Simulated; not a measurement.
Input of a run:

The input input:

```
crystal:
  lattice:
    - [3.44484848, 0.0, 0.0]
    - [0.0, 3.44484848, 0.0]
    - [0.0, 0.0, 3.44484848]
  atoms:
    - { symbol: W, position: [0.5, 0.5, 0.5] }
    - { symbol: S, position: [0.0, 0.0, 0.0] }
hamiltonian:
  xc: hse06
  pseudopotentials: { kind: paw }
kpoints:
  mp_grid: { grid: [4, 4, 4] }
  band_path:
    path:
      - [[0.0, 0.0, 0.0], [0.0, 0.5, 0.0], [0.5, 0.5, 0.0], [0.0, 0.0, 0.0], [0.5, 0.5, 0.5], [0.0, 0.5, 0.0]]
      - [[0.5, 0.5, 0.0], [0.5, 0.5, 0.5]]
    npoints: 4
scf:
  occupations: { method: fermi_dirac, width: 0.05 }
  n_extra_bands: 6
output:
  forces: true
  stress: true
  eigenvalues: true
  fatbands: false
```

Task: Predict the pressure.

Result: -39.2 GPa.

Task: Estimate the band gap on the k mesh.

Result: None (metal or under the smearing width).

Levels at the corners of the path, in eV from the Fermi level:
```csv
point,band 6,band 7,band 8,band 9,band 10,band 11,band 12,band 13,band 14,band 15
Γ,-3.48,-3.48,-3.03,-3.03,-3.03,-0.92,0.88,0.88,0.88,8.99
X,-8.52,-3.94,-3.94,-2.83,1.05,1.18,2.66,2.66,3.66,5.53
M,-6.09,-6.09,-3.68,-1.98,-0.56,-0.56,-0.34,1.61,2.89,8.33
Γ,-3.48,-3.48,-3.03,-3.03,-3.03,-0.92,0.88,0.88,0.88,8.99
R,-6.78,-6.78,-6.78,1.68,1.68,2.29,2.29,2.29,3.22,3.22
X,-8.52,-3.94,-3.94,-2.83,1.05,1.18,2.66,2.66,3.66,5.53
M,-6.09,-6.09,-3.68,-1.98,-0.56,-0.56,-0.34,1.61,2.89,8.33
R,-6.78,-6.78,-6.78,1.68,1.68,2.29,2.29,2.29,3.22,3.22
```

Caveat: the k mesh is coarse (spacing up to 0.46 Å⁻¹), so the values aren't converged, least of all with exact exchange; the pressure on the cell as given is tens of GPa; spin-orbit coupling is left out, which moves the levels of the heavy elements; the PAW data sets come from PBE, with cores solved anew for the run's functional, which leaves a small shift of forces and pressure; the thresholds are loose for stress.

Cost: the HSE06 band structure behind this (2 atoms in its input) took 96 s (wall time) on one NVIDIA H100 GPU, with 2 threads of AMD EPYC 7R13 (Zen 3). The host was shared, and the program was a development build.
